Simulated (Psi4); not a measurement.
**SiF3 (trifluorosilyl) at UM06-L/aug-cc-pVDZ**

Aim: the vertical electron affinity of SiF3 (trifluorosilyl) at UM06-L/aug-cc-pVDZ, from 2 runs. The job is set up through a Python script.

Program for the calculation: Psi4 1.11.

## 1. Starting point

The species is SiF3 (4 atoms), meant as a doublet with charge 0. As SMILES, `F[Si](F)F`. The shape is that of a PBE0-D4/def2-TZVP optimisation.

Bond lengths: F1–Si2 1.581 Å, Si2–F3 1.581 Å, Si2–F4 1.581 Å. Angles: F1–Si2–F3 107.9°, F1–Si2–F4 107.9°, F3–Si2–F4 107.9°.

## 2. Energy and forces at UM06-L/aug-cc-pVDZ

Input file f3si.xyz:

```xyz
4
F3Si
F      0.784850    -0.507040     1.151700
Si    -0.282750     0.213060     0.234280
F     -0.994260    -0.892250    -0.644340
F      0.492160     1.186230    -0.741640
```

Input file run.py:

```python
import psi4

psi4.set_memory(1600000000)
psi4.set_num_threads(1)
psi4.set_output_file('run.log', False)

with open('f3si.xyz') as f:
    atoms = ''.join(f.readlines()[2:])
molecule = psi4.geometry('0 2\n' + atoms + 'symmetry c1')

psi4.set_options({
    'reference': 'uks',
    'puream': True,
    'e_convergence': 1e-09,
    'd_convergence': 1e-08,
    'scf_type': 'pk',
    'dft_radial_points': 99,
    'dft_spherical_points': 590,
    'maxiter': 100,
})

result = psi4.gradient("m06-l/aug-cc-pVDZ", molecule=molecule)
print('gradient / Eh bohr^-1')
print(result.np.round(6))
for k, v in sorted(psi4.core.scalar_variables().items()):
    print(f'{k:45s} {v:18.10f}')
```

Run with:

```bash
$ python run.py
```

run.log:

```text
[...]
  Running in c1 symmetry.
[...]
  Nuclear repulsion =  176.798451223300987
[...]
  Multiplicity = 2
[...]
  Nalpha       = 21
  Nbeta        = 20
[...]
    Number of basis functions: 96
[...]
   @UKS iter   1:  -588.97532479765414   -2.95044e-01   7.33066e-03 DIIS/ADIIS
[...]
   @UKS iter  11:  -589.13184947689422   -1.21645e-11   6.34410e-09 DIIS
[...]
   @S^2 Observed:                7.517805527E-01
[...]
    Orbital Energies [Eh]
    ---------------------
    Alpha Occupied:
       1A    -65.988370     2A    -24.545542     3A    -24.545512
       4A    -24.545485     5A     -5.382925     6A     -3.693567
       7A     -3.693566     8A     -3.692208     9A     -1.232389
      10A     -1.208218    11A     -1.208193    12A     -0.566484
      13A     -0.493021    14A     -0.492996    15A     -0.461404
      16A     -0.434209    17A     -0.434202    18A     -0.412358
      19A     -0.412332    20A     -0.396380    21A     -0.250826
    Alpha Virtual:
      22A      0.000727    23A      0.000744    24A      0.005846
      25A      0.010728    26A      0.056729    27A      0.056765
[...]
  @UKS Final Energy:  -589.13184947689422
   => Energetics <=
    Nuclear Repulsion Energy =            176.7984512233009866
    One-Electron Energy =               -1170.6304044020503170
    Two-Electron Energy =                 457.1293772081990028
    DFT Exchange-Correlation Energy =     -52.4292735063438542
    Empirical Dispersion Energy =           0.0000000000000000
    VV10 Nonlocal Energy =                  0.0000000000000000
    Total Energy =                       -589.1318494768942173
[...]
 Multipole Moments:
 ------------------------------------------------------------------------------------
     Multipole            Electronic (a.u.)      Nuclear  (a.u.)        Total (a.u.)
 ------------------------------------------------------------------------------------
 L = 1.  Multiply by 2.5417464519 to convert [e a0] to [Debye]
 Dipole X            :          0.0382690           -0.3567990           -0.3185300
 Dipole Y            :         -0.0290790            0.2688580            0.2397790
 Dipole Z            :         -0.0319518            0.2956353            0.2636835
 Magnitude           :                                                    0.4780003
[...]
  -Total Gradient:
     Atom            X                  Y                   Z
    ------   -----------------  -----------------  -----------------
       1       -0.021261134813     0.014314523956    -0.017131631760
       2        0.024143490698    -0.018229597294    -0.020050026108
       3        0.013166029974     0.021959826389     0.017506455714
       4       -0.015601646361    -0.018238397410     0.019470473419
[...]
```

The script printed:

```text
gradient / Eh bohr^-1
[[-0.021261  0.014315 -0.017132]
 [ 0.024143 -0.01823  -0.02005 ]
 [ 0.013166  0.02196   0.017506]
 [-0.015602 -0.018238  0.01947 ]]
CURRENT ENERGY                                   -589.1318494769
CURRENT REFERENCE ENERGY                         -589.1318494769
DD SOLVATION ENERGY                                 0.0000000000
DFT FUNCTIONAL TOTAL ENERGY                      -589.1318494769
DFT TOTAL ENERGY                                 -589.1318494769
DFT VV10 ENERGY                                     0.0000000000
DFT XC ENERGY                                     -52.4292735063
GRID ELECTRONS ALPHA                               20.9999989289
GRID ELECTRONS BETA                                19.9999989450
GRID ELECTRONS TOTAL                               40.9999978740
NUCLEAR REPULSION ENERGY                          176.7984512233
ONE-ELECTRON ENERGY                             -1170.6304044021
PCM POLARIZATION ENERGY                             0.0000000000
PE ENERGY                                           0.0000000000
SCF ITERATION ENERGY                             -589.1318494769
SCF ITERATIONS                                     11.0000000000
SCF TOTAL ENERGY                                 -589.1318494769
TWO-ELECTRON ENERGY                               457.1293772082
XC GRID RADIAL POINTS                              99.0000000000
XC GRID SPHERICAL POINTS                          590.0000000000
XC GRID TOTAL POINTS                           228401.0000000000
```

Run time: 69 s. Hardware: 1 thread of Intel Xeon Platinum 8259CL at 2.50GHz (Skylake/Cascade Lake), shared host; peak memory 0.91 GiB.

## 3. The singlet anion at the same level

Input file job.py:

```python
import psi4

psi4.set_memory('1600 MB')
psi4.set_num_threads(1)
psi4.core.set_output_file('output.dat', False)

molecule = psi4.geometry("""
-1 1
F      0.784850    -0.507040     1.151700
Si    -0.282750     0.213060     0.234280
F     -0.994260    -0.892250    -0.644340
F      0.492160     1.186230    -0.741640
units angstrom
symmetry c1
""")

options = {'basis': 'aug-cc-pVDZ', 'puream': True, 'e_convergence': 1e-09, 'd_convergence': 1e-08, 'scf_type': 'pk', 'dft_radial_points': 99, 'dft_spherical_points': 590}
psi4.set_options(options)

e_tot, wfn = psi4.gradient('m06-l', return_wfn=True)
psi4.oeprop(wfn, 'DIPOLE', 'MULLIKEN_CHARGES', 'MAYER_INDICES')
print('gradient / Eh bohr^-1')
print(e_tot.np.round(6))
print(f'energy = {wfn.energy():.10f} Eh')
```

Run with:

```bash
$ python job.py
```

output.dat, cut to the lines that bear on the results:

```text
[...]
  Running in c1 symmetry.
[...]
  Nuclear repulsion =  176.798451223300987
[...]
  Multiplicity = 1
[...]
  Nalpha       = 21
  Nbeta        = 21
[...]
    Number of basis functions: 96
[...]
   @RKS iter   1:  -588.95584215560393   -2.75561e-01   8.22881e-03 DIIS/ADIIS
[...]
   @RKS iter  13:  -589.18332998417623   -6.82121e-13   2.02800e-09 DIIS
[...]
  @RKS Final Energy:  -589.18332998417623
   => Energetics <=
    Nuclear Repulsion Energy =            176.7984512233009866
    One-Electron Energy =               -1180.8901087448948601
    Two-Electron Energy =                 467.5875479339415506
    DFT Exchange-Correlation Energy =     -52.6792203965238812
    Empirical Dispersion Energy =           0.0000000000000000
    VV10 Nonlocal Energy =                  0.0000000000000000
    Total Energy =                       -589.1833299841762255
[...]
  -Total Gradient:
     Atom            X                  Y                   Z
    ------   -----------------  -----------------  -----------------
       1       -0.062460432206     0.043585807925    -0.020534516460
       2        0.104490532779    -0.078787619619    -0.086630459527
       3        0.009045123101     0.059296953462     0.051557951664
       4       -0.050707522830    -0.024250445425     0.055512193832
[...]
 Multipole Moments:
 ------------------------------------------------------------------------------------
     Multipole            Electronic (a.u.)      Nuclear  (a.u.)        Total (a.u.)
 ------------------------------------------------------------------------------------
 L = 1.  Multiply by 2.5417464519 to convert [e a0] to [Debye]
 Dipole X            :          1.3249162           -0.3567990            0.9681172
 Dipole Y            :         -0.9987881            0.2688580           -0.7299301
 Dipole Z            :         -1.0981558            0.2956353           -0.8025206
 Magnitude           :                                                    1.4539904
[...]
  Mulliken Charges: (a.u.)
   Center  Symbol    Alpha    Beta     Spin     Total
       1     F     4.75335  4.75335  0.00000 -0.50670
       2    SI     6.73998  6.73998  0.00000  0.52004
       3     F     4.75332  4.75332  0.00000 -0.50664
       4     F     4.75335  4.75335  0.00000 -0.50670
   Total alpha = 21.00000, Total beta = 21.00000, Total charge = -1.00000
  Mayer Bond Indices:
[...]
```

On the terminal:

```text
gradient / Eh bohr^-1
[[-0.06246   0.043586 -0.020535]
 [ 0.104491 -0.078788 -0.08663 ]
 [ 0.009045  0.059297  0.051558]
 [-0.050708 -0.02425   0.055512]]
energy = -589.1833299842 Eh
```

Wall time 60 s (1 thread of Intel Xeon Platinum 8259CL at 2.50GHz (Skylake/Cascade Lake), shared host); peak memory 0.91 GiB.

## 4. Summary of results

Level: UM06-L/aug-cc-pVDZ.

| quantity | value |
| --- | --- |
| doublet SiF3: total energy | -589.13185 Eh |
| doublet SiF3: dipole moment | 1.21 D |
| doublet SiF3: HOMO energy (highest over α and β) | -6.83 eV |
| doublet SiF3: LUMO energy (lowest over α and β) | -4.68 eV |
| doublet SiF3: ⟨S²⟩ | 0.752 |
| doublet SiF3: largest force on an atom | 1.866 eV/Å |
| singlet anion: total energy | -589.18333 Eh |
| singlet anion: HOMO energy | 1.53 eV |
| singlet anion: LUMO energy | 4.36 eV |
| singlet anion: HOMO–LUMO gap (to an unbound level, set by the basis) | 2.83 eV |
| singlet anion: largest force on an atom | 8.070 eV/Å |
| vertical electron affinity (to the singlet anion) | 1.401 eV |

**Reading.** At fixed nuclei the extra electron is bound by 1.40 eV (135 kJ/mol). The largest force (doublet SiF3) is 1.87 eV/Å: the shape isn't a stationary point for this species at this level. The HOMO (singlet anion) lies at positive energy, 1.53 eV, as semi-local functionals often give for anions; only total energies tell whether the electron is bound.
